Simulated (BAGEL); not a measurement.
**One shape, several levels: triplet GeH2BrF**

Aim: a comparison of 4 runs (UHF/3-21G, ROHF/6-31G*, ROHF/aug-cc-pVDZ, UHF/aug-cc-pVDZ) of triplet GeH2BrF. 

The calculation is run with BAGEL 1.2.2.

24 further runs of the same task are left out: 24 set aside as unsound or not needed.

## Step 1: The molecule

GeH2BrF has 5 atoms, charge 0, and is taken as a triplet. As SMILES of the parent species, `[F][GeH2][Br]`. The shape is that of a PBE0-D4/def2-TZVP optimisation. That shape belongs to the parent species and isn't relaxed for this state.

Bond lengths: F1–Ge2 1.731 Å, Ge2–Br3 2.286 Å, Ge2–H4 1.529 Å, Ge2–H5 1.529 Å. Angles: F1–Ge2–Br3 106.7°, F1–Ge2–H4 106.9°, F1–Ge2–H5 106.9°, Br3–Ge2–H4 109.4°, Br3–Ge2–H5 109.4°, H4–Ge2–H5 117.0°.

## Step 2: The energy at UHF/3-21G (density fitting with qzvpp-jkfit) (run 1)

calc.json reads:

```json
{ "bagel" : [

{
  "title" : "molecule",
  "basis" : "3-21g",
  "df_basis" : "qzvpp-jkfit",
  "angstrom" : true,
  "geometry" : [
    { "atom" : "F", "xyz" : [   -1.404200,   -0.636400,    0.708300 ] },
    { "atom" : "Ge", "xyz" : [   -0.067600,    0.121600,   -0.088700 ] },
    { "atom" : "Br", "xyz" : [    1.786000,   -1.117800,    0.415200 ] },
    { "atom" : "H", "xyz" : [    0.076200,    1.519100,    0.514700 ] },
    { "atom" : "H", "xyz" : [   -0.340400,    0.039900,   -1.590900 ] }
  ]
},
{
  "title" : "uhf",
  "nopen" : 2
},
{
  "title" : "print",
  "file" : "orbitals.molden",
  "orbitals" : true
}

]}
```

Started as:

```
BAGEL_NUM_THREADS=1 BAGEL calc.json > calc.out
```

Standard output:

```text
* using 1 threads per process

  ===============================================================
  ===============================================================

  *** Geometry ***

  { "atom" : "F", "xyz" : [     -2.653553,     -1.202622,      1.338493 ] },
  { "atom" : "Ge", "xyz" : [     -0.127745,      0.229791,     -0.167619 ] },
  { "atom" : "Br", "xyz" : [      3.375051,     -2.112336,      0.784614 ] },
  { "atom" : "H", "xyz" : [      0.143997,      2.870683,      0.972642 ] },
  { "atom" : "H", "xyz" : [     -0.643263,      0.075400,     -3.006365 ] },

  Number of auxiliary basis functions:      645

  Since a DF basis is specified, we compute 2- and 3-index integrals:
    o Being stored without compression. Storage requirement is 0.017 GB

  Number of basis functions:       57
  Number of electrons      :       78

    * METHOD: MOLECULE                             0.37

  *** Open-shell HF ***

  === Nuclear Repulsion ===
   436.5286569406

      * DIIS with orbital gradients will be used.

  === UHF iteration (3-21g) ===
      0      -4725.05799158          0.03798776           0.23
      1      -4725.17171442          0.02790021           0.23
      2      -4725.22340270          0.01816702           0.24
[... 19 lines of this table left out ...]
     22      -4725.27733741          0.00000001           0.23
    * SCF iteration converged.

    * S^2 (UHF) is 2.0038

    * Permanent dipole moment:
           (   -1.524947,     0.183924,     0.172612) a.u.

    * METHOD: UHF                                  5.55

    * METHOD: PRINT                                0.01

  ===============================================================
```

It took 6.3 s on 1 thread of Arm Neoverse V1, shared host; peak memory 0.12 GiB.

## Step 3: A single-point energy at ROHF/6-31G(d) (density fitting with qzvpp-jkfit, spherical functions) (run 2)

hf.json reads:

```json
{ "bagel" : [

{
  "title" : "molecule",
  "basis" : "6-31gs.json",
  "df_basis" : "qzvpp-jkfit",
  "angstrom" : true,
  "geometry" : [
    { "atom" : "F", "xyz" : [   -1.404200,   -0.636400,    0.708300 ] },
    { "atom" : "Ge", "xyz" : [   -0.067600,    0.121600,   -0.088700 ] },
    { "atom" : "Br", "xyz" : [    1.786000,   -1.117800,    0.415200 ] },
    { "atom" : "H", "xyz" : [    0.076200,    1.519100,    0.514700 ] },
    { "atom" : "H", "xyz" : [   -0.340400,    0.039900,   -1.590900 ] }
  ]
},
{
  "title" : "rohf",
  "nopen" : 2
},
{
  "title" : "print",
  "file" : "orbitals.molden",
  "orbitals" : true
}

]}
```

The basis set 6-31G* is read from a file made from the Basis Set Exchange's data (not shown).

Started as:

```
BAGEL_NUM_THREADS=1 BAGEL hf.json > hf.out
```

Standard output:

```text
* using 1 threads per process

  ===============================================================
  ===============================================================

  *** Geometry ***

  { "atom" : "F", "xyz" : [     -2.653553,     -1.202622,      1.338493 ] },
  { "atom" : "Ge", "xyz" : [     -0.127745,      0.229791,     -0.167619 ] },
  { "atom" : "Br", "xyz" : [      3.375051,     -2.112336,      0.784614 ] },
  { "atom" : "H", "xyz" : [      0.143997,      2.870683,      0.972642 ] },
  { "atom" : "H", "xyz" : [     -0.643263,      0.075400,     -3.006365 ] },

  Number of auxiliary basis functions:      645

  Since a DF basis is specified, we compute 2- and 3-index integrals:
    o Being stored without compression. Storage requirement is 0.035 GB

  Number of basis functions:       82
  Number of electrons      :       78

    * METHOD: MOLECULE                             0.52

  *** Open-shell HF ***

  === Nuclear Repulsion ===
   436.5286569406

      * DIIS with orbital gradients will be used.

  === ROHF iteration (6-31gs.json) ===
      0      -4747.37854548          0.03100643           0.36
      1      -4747.46689604          0.02547037           0.35
      2      -4747.52750350          0.01754060           0.36
[... 20 lines of this table left out ...]
     23      -4747.60856220          0.00000001           0.35
    * SCF iteration converged.

    * S^2 (ROHF) is 2.0000

    * Permanent dipole moment:
           (   -1.351564,     0.078791,     0.212151) a.u.

    * METHOD: ROHF                                 8.86

    * METHOD: PRINT                                0.02

  ===============================================================
```

Run time: 9.6 s. Hardware: 1 thread of Arm Neoverse V1, shared host; peak memory 0.17 GiB.

Run 3 isn't shown in full; the table further down has it.

## Step 4: A single-point energy at UHF/aug-cc-pVDZ (density fitting with qzvpp-jkfit) (run 4)

input.json reads:

```json
{ "bagel" : [

{
  "title" : "molecule",
  "basis" : "aug-cc-pvdz.json",
  "df_basis" : "qzvpp-jkfit",
  "angstrom" : "true",
  "geometry" : [
    { "atom" : "F", "xyz" : [   -1.404200,   -0.636400,    0.708300 ] },
    { "atom" : "Ge", "xyz" : [   -0.067600,    0.121600,   -0.088700 ] },
    { "atom" : "Br", "xyz" : [    1.786000,   -1.117800,    0.415200 ] },
    { "atom" : "H", "xyz" : [    0.076200,    1.519100,    0.514700 ] },
    { "atom" : "H", "xyz" : [   -0.340400,    0.039900,   -1.590900 ] }
  ]
},
{ "title" : "uhf", "charge" : 0, "nopen" : 2 },
{ "title" : "print", "file" : "orbitals.molden", "orbitals" : "true" }

]}
```

The basis set aug-cc-pVDZ is read from a file made from the Basis Set Exchange's data (not shown).

Started as:

```
BAGEL_NUM_THREADS=1 BAGEL input.json > input.out
```

Standard output:

```text
* using 1 threads per process

  ===============================================================
  ===============================================================

  *** Geometry ***

  { "atom" : "F", "xyz" : [     -2.653553,     -1.202622,      1.338493 ] },
  { "atom" : "Ge", "xyz" : [     -0.127745,      0.229791,     -0.167619 ] },
  { "atom" : "Br", "xyz" : [      3.375051,     -2.112336,      0.784614 ] },
  { "atom" : "H", "xyz" : [      0.143997,      2.870683,      0.972642 ] },
  { "atom" : "H", "xyz" : [     -0.643263,      0.075400,     -3.006365 ] },

  Number of auxiliary basis functions:      645

  Since a DF basis is specified, we compute 2- and 3-index integrals:
    o Being stored without compression. Storage requirement is 0.066 GB

  Number of basis functions:      113
  Number of electrons      :       78

    * METHOD: MOLECULE                             0.57

  *** Open-shell HF ***

  === Nuclear Repulsion ===
   436.5286569406

      * DIIS with orbital gradients will be used.

  === UHF iteration (aug-cc-pvdz.json) ===
      0      -4747.88757843          0.02776073           0.51
      1      -4747.98326990          0.02588759           0.51
      2      -4748.06519240          0.01587603           0.52
[... 27 lines of this table left out ...]
     30      -4748.18839755          0.00000001           0.49
    * SCF iteration converged.

    * S^2 (UHF) is 2.0130

    * Permanent dipole moment:
           (   -1.168887,     0.083027,     0.173023) a.u.

    * METHOD: UHF                                 16.03

    * METHOD: PRINT                                0.03

  ===============================================================
```

Run time: 17 s. Hardware: 1 thread of Arm Neoverse V1, shared host; peak memory 0.23 GiB.

## Step 5: Overview of the runs

```csv
run,level,energy (Eh),dipole moment (D),⟨S²⟩,wall time
1,UHF/3-21G (density fitting with qzvpp-jkfit),-4725.277337,3.93,2.004,6.3 s
2,"ROHF/6-31G* (density fitting with qzvpp-jkfit, spherical functions)",-4747.608562,3.48,2.000,9.6 s
3,ROHF/aug-cc-pVDZ (density fitting with qzvpp-jkfit),-4748.182723,3.03,2.000,16 s
4,UHF/aug-cc-pVDZ (density fitting with qzvpp-jkfit),-4748.188398,3.01,2.013,17 s
```

## Step 6: Summary of results

```
            quantity           value
 run 4: total energy  -4748.18840 Eh
run 4: dipole moment          3.01 D
         run 4: ⟨S²⟩           2.013
```

The dipole moment (its size) runs from 3.01 D (UHF/aug-cc-pVDZ) to 3.93 D (UHF/3-21G). All runs together took 49 s, the longest 17 s.
